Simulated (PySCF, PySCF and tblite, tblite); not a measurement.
# C5H10FN: a scan of pyramidal angle, part 4 of 4

PySCF and tblite. Atoms count from 0. The steps go on from the part before.

## 17. Couplings, coordinate held at 27.6: B3LYP/pcJ-1+6-31G*

Job settings and geometry (Å):

```
{"job": {"kind": "j", "xc": "B3LYP", "basis": {"default": "6-31G*", "H": "pcJ-1", "F": "pcJ-1", "N": "pcJ-1"}, "nuclei": ["H", "F", "N"], "every": 2, "pop": false}, "charge": 0, "multiplicity": 1}
C      1.897876    -0.211725    -0.607124
C      0.657517    -0.245405     0.270532
F      1.054362    -0.711220     1.525273
C     -0.007236     1.129569     0.445406
C     -1.504901     0.828381     0.414721
N     -1.564624    -0.269491    -0.520810
C     -0.462501    -1.164844    -0.255100
H      1.624310     0.079746    -1.616508
H      2.614016     0.501713    -0.204955
H      2.361706    -1.195384    -0.628362
H      0.264548     1.770680    -0.390992
H      0.312860     1.595113     1.374944
H     -1.857685     0.560988     1.426246
H     -2.098178     1.667315     0.048090
H     -2.466425    -0.701993    -0.657336
H     -0.174284    -1.682640    -1.172629
H     -0.678939    -1.919822     0.518849
```

Output:

```text
coarse grid: 13784 points
cycle   1  E = -351.0999125369  dE =  7.784e-01  |g| = 6.389e-01  |ddm| = 3.327e+00
cycle   2  E = -351.0510009106  dE =  4.891e-02  |g| = 8.679e-01  |ddm| = 1.082e+00
cycle   3  E = -351.1803926071  dE = -1.294e-01  |g| = 8.237e-02  |ddm| = 5.929e-01
cycle   4  E = -351.1814067057  dE = -1.014e-03  |g| = 3.951e-02  |ddm| = 8.479e-02
cycle   5  E = -351.1817320913  dE = -3.254e-04  |g| = 5.983e-03  |ddm| = 3.395e-02
cycle   6  E = -351.1817373318  dE = -5.241e-06  |g| = 3.162e-03  |ddm| = 6.908e-03
final grid: 132360 points
cycle   7  E = -351.1590074187  dE = -8.004e-05  |g| = 1.042e-02  |ddm| = 3.061e-02
cycle   8  E = -351.1589807396  dE =  2.668e-05  |g| = 1.589e-02  |ddm| = 2.020e-02
cycle   9  E = -351.1590304062  dE = -4.967e-05  |g| = 1.099e-03  |ddm| = 1.192e-02
cycle  10  E = -351.1590306142  dE = -2.079e-07  |g| = 3.631e-04  |ddm| = 1.037e-03
cycle  11  E = -351.1590306363  dE = -2.210e-08  |g| = 6.902e-05  |ddm| = 2.815e-04
cycle  12  E = -351.1590306371  dE = -8.009e-10  |g| = 2.766e-05  |ddm| = 6.998e-05
converged SCF energy = -351.1590306371

Indirect spin-spin couplings (Hz)
  i      j    bonds     total        FC       PSO       DSO        SD
  2 F    5 N    3      1.483     1.096     0.174     0.094     0.120
  2 F    7 H    3     42.649    44.322     0.430    -1.965    -0.138
  2 F    8 H    3      3.874     2.989     1.343    -0.060    -0.398
  2 F    9 H    3      9.933     9.196     1.073     0.117    -0.452
  2 F   10 H    3     26.814    27.933     0.812    -1.653    -0.278
  2 F   11 H    3     25.474    25.067     0.376     0.735    -0.704
  2 F   12 H    4      0.471     0.249     0.089     0.296    -0.164
  2 F   14 H    4      0.535     0.517     1.614    -1.532    -0.065
  2 F   15 H    3     14.705    14.881     1.310    -1.248    -0.238
  2 F   16 H    3     35.915    36.028    -0.234     1.022    -0.903
  5 N   10 H    3     -0.133    -0.173     0.020     0.002     0.019
  5 N   11 H    3     -7.219    -7.270    -0.134     0.181     0.004
  5 N   12 H    2      0.418     0.402    -0.082     0.073     0.025
  5 N   13 H    2     -4.153    -4.147    -0.055     0.043     0.007
  5 N   14 H    1    -79.357   -75.880    -2.781    -0.403    -0.293
  5 N   15 H    2     -5.737    -5.758    -0.030     0.023     0.028
  5 N   16 H    2      0.060     0.068    -0.088     0.063     0.018
  7 H    8 H    2    -13.698   -13.203     1.937    -2.432         -
  7 H    9 H    2    -13.954   -13.461     1.929    -2.423         -
  7 H   10 H    4      0.880     0.414    -1.219     1.685         -
  7 H   11 H    4      0.375     0.791     0.869    -1.285         -
  7 H   12 H    5     -0.299     0.073     0.975    -1.347         -
  7 H   13 H    5     -0.214    -0.039     0.406    -0.580         -
  7 H   15 H    4      0.538     0.170    -1.031     1.399         -
  7 H   16 H    4      0.639     1.117     1.021    -1.499         -
  8 H    9 H    2    -13.371   -12.901     1.871    -2.340         -
  8 H   12 H    5     -0.262     0.055     0.859    -1.176         -
  8 H   13 H    5     -0.275     0.009     0.743    -1.027         -
  8 H   14 H    5      0.205     0.516     1.412    -1.722         -
  8 H   15 H    4      0.976     1.449     1.030    -1.502         -
  8 H   16 H    4      1.318     1.827     1.254    -1.763         -
  9 H   10 H    4      1.081     1.554     1.025    -1.497         -
  9 H   11 H    4     -0.357     0.121     1.134    -1.611         -
  9 H   12 H    5     -0.245     0.107     0.978    -1.331         -
  9 H   16 H    4     -0.426    -0.305     0.185    -0.306         -
 10 H   11 H    2    -13.989   -13.643     1.613    -1.960         -
 10 H   12 H    3     10.882    11.741     1.635    -2.494         -
 10 H   13 H    3      8.564     8.493    -0.226     0.297         -
 10 H   14 H    4     -0.701    -0.471     1.879    -2.110         -
 10 H   16 H    4     -0.931    -0.323     1.453    -2.062         -
 11 H   12 H    3      6.537     6.424    -0.310     0.423         -
 11 H   13 H    3      0.085     0.502     0.725    -1.143         -
 11 H   14 H    4      2.106     2.500     1.915    -2.309         -
 11 H   15 H    4     -1.164    -0.527     1.460    -2.097         -
 11 H   16 H    4     -0.214     0.182     0.921    -1.317         -
 12 H   13 H    2     -8.165    -7.671     1.585    -2.080         -
 12 H   14 H    3      2.194     2.313     0.746    -0.866         -
 12 H   15 H    4     -0.945    -0.408     1.461    -1.998         -
 12 H   16 H    4      0.695     0.589    -0.472     0.577         -
 13 H   14 H    3      0.418     0.523     0.934    -1.039         -
 13 H   15 H    4     -0.780    -0.370     1.453    -1.863         -
 13 H   16 H    4     -1.181    -0.671     1.425    -1.934         -
 14 H   15 H    3     -0.425    -0.306     1.075    -1.194         -
 14 H   16 H    3      4.390     4.421     0.463    -0.494         -
 15 H   16 H    2    -10.196    -9.790     1.344    -1.750         -
```

Wall time 41 s (1 thread of Intel Xeon Platinum 8488C, shared host); peak memory 0.95 GiB.

Key values: HOMO -5.94 eV, LUMO 1.27 eV; dipole 1.37 D.

## 18. Couplings, coordinate held at -28.3: B3LYP/pcJ-1+6-31G*

Job settings and geometry (Å):

```
{"job": {"kind": "j", "xc": "B3LYP", "basis": {"default": "6-31G*", "H": "pcJ-1", "F": "pcJ-1", "N": "pcJ-1"}, "nuclei": ["H", "F", "N"], "every": 2, "pop": false}, "charge": 0, "multiplicity": 1}
C      1.792208    -0.204918    -0.720569
C      0.673918    -0.250147     0.309131
F      1.236136    -0.677098     1.510526
C     -0.021894     1.105307     0.530364
C     -1.528696     0.778267     0.439414
N     -1.614690    -0.393736    -0.397738
C     -0.482495    -1.219728    -0.070049
H      1.391677     0.060630    -1.694974
H      2.539218     0.529809    -0.428346
H      2.272127    -1.178985    -0.783597
H      0.268258     1.807469    -0.250752
H      0.256349     1.520357     1.496610
H     -1.909579     0.513148     1.431209
H     -2.121007     1.600075     0.040503
H     -1.803512    -0.244005    -1.376364
H     -0.217811    -1.891338    -0.884831
H     -0.723388    -1.814916     0.818205
```

Output:

```text
coarse grid: 13784 points
cycle   1  E = -351.0968036711  dE =  7.670e-01  |g| = 6.401e-01  |ddm| = 3.321e+00
cycle   2  E = -351.0487341665  dE =  4.807e-02  |g| = 8.686e-01  |ddm| = 1.123e+00
cycle   3  E = -351.1778360188  dE = -1.291e-01  |g| = 8.765e-02  |ddm| = 6.097e-01
cycle   4  E = -351.1790614995  dE = -1.225e-03  |g| = 3.930e-02  |ddm| = 9.017e-02
cycle   5  E = -351.1793880484  dE = -3.265e-04  |g| = 5.862e-03  |ddm| = 3.428e-02
cycle   6  E = -351.1793936561  dE = -5.608e-06  |g| = 2.574e-03  |ddm| = 6.721e-03
final grid: 132360 points
cycle   7  E = -351.1565018024  dE = -8.440e-05  |g| = 1.008e-02  |ddm| = 2.956e-02
cycle   8  E = -351.1564789663  dE =  2.284e-05  |g| = 1.511e-02  |ddm| = 1.956e-02
cycle   9  E = -351.1565232904  dE = -4.432e-05  |g| = 1.152e-03  |ddm| = 1.132e-02
cycle  10  E = -351.1565235125  dE = -2.221e-07  |g| = 3.480e-04  |ddm| = 1.020e-03
cycle  11  E = -351.1565235335  dE = -2.102e-08  |g| = 6.058e-05  |ddm| = 2.735e-04
cycle  12  E = -351.1565235341  dE = -5.980e-10  |g| = 2.663e-05  |ddm| = 6.411e-05
converged SCF energy = -351.1565235341

Indirect spin-spin couplings (Hz)
  i      j    bonds     total        FC       PSO       DSO        SD
  2 F    5 N    3     -0.153    -0.789     0.501     0.104     0.030
  2 F    7 H    3     43.065    44.679     0.473    -1.963    -0.124
  2 F    8 H    3      4.611     3.697     1.383    -0.074    -0.396
  2 F    9 H    3      8.928     8.022     1.267     0.105    -0.466
  2 F   10 H    3     19.855    20.631     0.978    -1.503    -0.250
  2 F   11 H    3     26.739    26.607     0.058     0.797    -0.723
  2 F   12 H    4     -0.203    -0.428     0.428     0.024    -0.226
  2 F   14 H    4      1.921     2.361     1.179    -1.783     0.163
  2 F   15 H    3      5.053     5.065     1.230    -1.014    -0.228
  2 F   16 H    3     24.407    24.501    -0.171     0.963    -0.887
  5 N   10 H    3      0.230     0.147     0.021     0.058     0.004
  5 N   11 H    3     -2.458    -2.596    -0.054     0.175     0.016
  5 N   12 H    2     -4.490    -4.498    -0.052     0.019     0.040
  5 N   13 H    2     -0.109    -0.041    -0.118     0.062    -0.012
  5 N   14 H    1    -82.797   -79.173    -2.862    -0.419    -0.343
  5 N   15 H    2     -0.142    -0.096    -0.097     0.051    -0.000
  5 N   16 H    2     -4.511    -4.524    -0.045     0.011     0.046
  7 H    8 H    2    -13.898   -13.422     1.920    -2.396         -
  7 H    9 H    2    -13.876   -13.398     1.911    -2.389         -
  7 H   10 H    4      0.767     0.350    -1.100     1.517         -
  7 H   11 H    4      0.525     0.992     0.956    -1.423         -
  7 H   12 H    5     -0.312     0.060     0.961    -1.333         -
  7 H   13 H    5     -0.181    -0.040     0.281    -0.422         -
  7 H   14 H    5      0.174    -0.001    -0.830     1.005         -
  7 H   15 H    4      0.350     0.074    -0.794     1.070         -
  7 H   16 H    4      0.549     1.059     1.099    -1.609         -
  8 H    9 H    2    -13.358   -12.889     1.860    -2.330         -
  8 H   11 H    4     -0.225    -0.214    -0.082     0.071         -
  8 H   12 H    5     -0.189     0.154     0.916    -1.259         -
  8 H   13 H    5     -0.288    -0.010     0.700    -0.978         -
  8 H   14 H    5     -0.367    -0.050     0.740    -1.056         -
  8 H   15 H    4      0.634     1.099     1.038    -1.503         -
  8 H   16 H    4      2.379     2.895     1.289    -1.805         -
  9 H   10 H    4      1.138     1.611     1.027    -1.500         -
  9 H   14 H    5     -0.227     0.007     0.540    -0.775         -
  9 H   15 H    4      0.186    -0.184    -0.997     1.367         -
  9 H   16 H    4     -0.514    -0.308     0.417    -0.622         -
 10 H   11 H    2    -14.266   -13.951     1.607    -1.921         -
 10 H   12 H    3     10.625    11.466     1.584    -2.425         -
 10 H   13 H    3      8.972     8.880    -0.226     0.318         -
 10 H   14 H    4     -0.314    -0.223     0.044    -0.135         -
 10 H   16 H    4     -0.922    -0.310     1.435    -2.048         -
 11 H   12 H    3      7.460     7.308    -0.359     0.511         -
 11 H   13 H    3      0.407     0.852     0.788    -1.233         -
 11 H   14 H    4     -0.981    -0.460     1.702    -2.223         -
 11 H   15 H    4     -1.190    -0.553     1.459    -2.096         -
 11 H   16 H    4     -0.513    -0.229     0.616    -0.900         -
 12 H   13 H    2    -12.881   -12.341     1.612    -2.153         -
 12 H   14 H    3     11.881    12.282     2.922    -3.323         -
 12 H   15 H    4     -1.104    -0.561     1.427    -1.969         -
 13 H   14 H    3      7.427     7.363     0.170    -0.106         -
 13 H   15 H    4      1.003     1.444     1.509    -1.949         -
 13 H   16 H    4     -1.099    -0.570     1.404    -1.933         -
 14 H   15 H    3      8.359     8.275     0.017     0.068         -
 14 H   16 H    3     11.464    11.842     2.794    -3.171         -
 15 H   16 H    2    -13.840   -13.385     1.359    -1.813         -
```

It took 41 s on 1 thread of Intel Xeon Platinum 8488C, shared host; peak memory 0.95 GiB.

This run: HOMO -5.95 eV, LUMO 0.97 eV; dipole 2.39 D.

## 19. The scan in numbers

Job settings and geometry (Å):

```
{"job": {"smiles": "CC1(F)CCNC1", "charge": 0, "mult": 1, "motion": "pyramidal angle", "what": "nitrogen in a ring", "atoms": [5], "drives": [{"terms": [["t", [14, 4, 6, 5], 0.3333333333333333], ["t", [4, 6, 14, 5], 0.3333333333333333], ["t", [6, 14, 4, 5], 0.3333333333333333]], "values": [-1.3, -1, -0.7, -0.35, 0, 0.35, 0.7, 1, 1.3], "scaled": true}], "study": "scan", "seed": 907, "jobs": [{"kind": "nmr", "xc": "PBE0", "basis": "pcSseg-1", "every": 1}, {"kind": "j", "xc": "B3LYP", "basis": {"default": "6-31G*", "H": "pcJ-1", "F": "pcJ-1", "N": "pcJ-1"}, "nuclei": ["H", "F", "N"], "every": 2}], "xc": "PBE0", "basis": "pcSseg-1", "kind": "scan"}, "charge": 0, "multiplicity": 1}
C      1.775581    -0.213744    -0.729854
C      0.662888    -0.250315     0.306395
F      1.231707    -0.662686     1.509873
C     -0.039227     1.102752     0.515398
C     -1.537780     0.753006     0.458614
N     -1.643739    -0.410503    -0.408901
C     -0.493002    -1.221501    -0.054123
H      1.370555     0.044136    -1.704867
H      2.524497     0.522974    -0.446783
H      2.253984    -1.188934    -0.788763
H      0.226966     1.792532    -0.285913
H      0.251601     1.541975     1.467094
H     -1.891661     0.457312     1.450072
H     -2.156222     1.570988     0.092621
H     -1.567909    -0.116283    -1.379113
H     -0.231829    -1.912559    -0.853846
H     -0.743409    -1.797120     0.842187
```

Output:

```text
coordinate    xTB      DFT (kcal/mol)
    44.60    4.262    2.989
    37.00    0.992    0.000
    27.60    1.484    0.328
    14.50    4.447    2.163
     0.30    6.866    5.304
   -14.40    5.781    5.065
   -28.30    1.868    2.229
   -37.90    0.000    0.483
   -45.20    2.262    2.306
```

Shieldings (ppm) of atoms that vary much, hydrogens weighed ten times:

```csv
coordinate (°),DFT energy (kcal/mol),N5,H14,H12,H16,F2
44.6,2.99,206.8,30.63,28.70,28.67,339.1
37.0,0.00,211.1,31.10,28.57,28.45,333.2
27.6,0.33,221.4,31.50,28.36,28.26,332.8
14.5,2.16,237.0,31.85,28.07,28.00,335.0
0.3,5.30,243.6,31.54,28.01,28.01,333.8
-14.4,5.07,239.0,30.82,28.12,28.10,336.2
-28.3,2.23,220.6,30.55,28.36,28.28,338.0
-37.9,0.48,203.1,30.82,28.58,28.44,337.9
-45.2,2.31,192.2,31.25,28.74,28.55,337.7
```

Couplings (Hz) that vary most:

```csv
coordinate (°),N5–H14,H14–H16,H12–H14,F2–H15,F2–H16,H14–H15
44.6,-55.3,8.4,6.6,3.1,27.3,0.1
27.6,-79.4,4.4,2.2,14.7,35.9,-0.4
0.3,-105.3,-1.8,-1.4,8.1,28.8,3.4
-28.3,-82.8,11.5,11.9,5.1,24.4,8.4
-45.2,-53.3,15.0,14.6,5.5,27.1,6.0
```

## 20. Results

What follows sums up all 4 parts.

| quantity | value |
| --- | --- |
| energy range along the scan | DFT 5.30, xTB 6.87 kcal/mol |
| range of σ(N5) | 192.2 to 243.6 ppm |

**Reading.** The coupling N5–H14 swings from -105.3 to -53.3 Hz along the coordinate. The DFT energy changes by 5.30 kcal/mol over the points computed, against kT of 0.59 kcal/mol at 298 K.
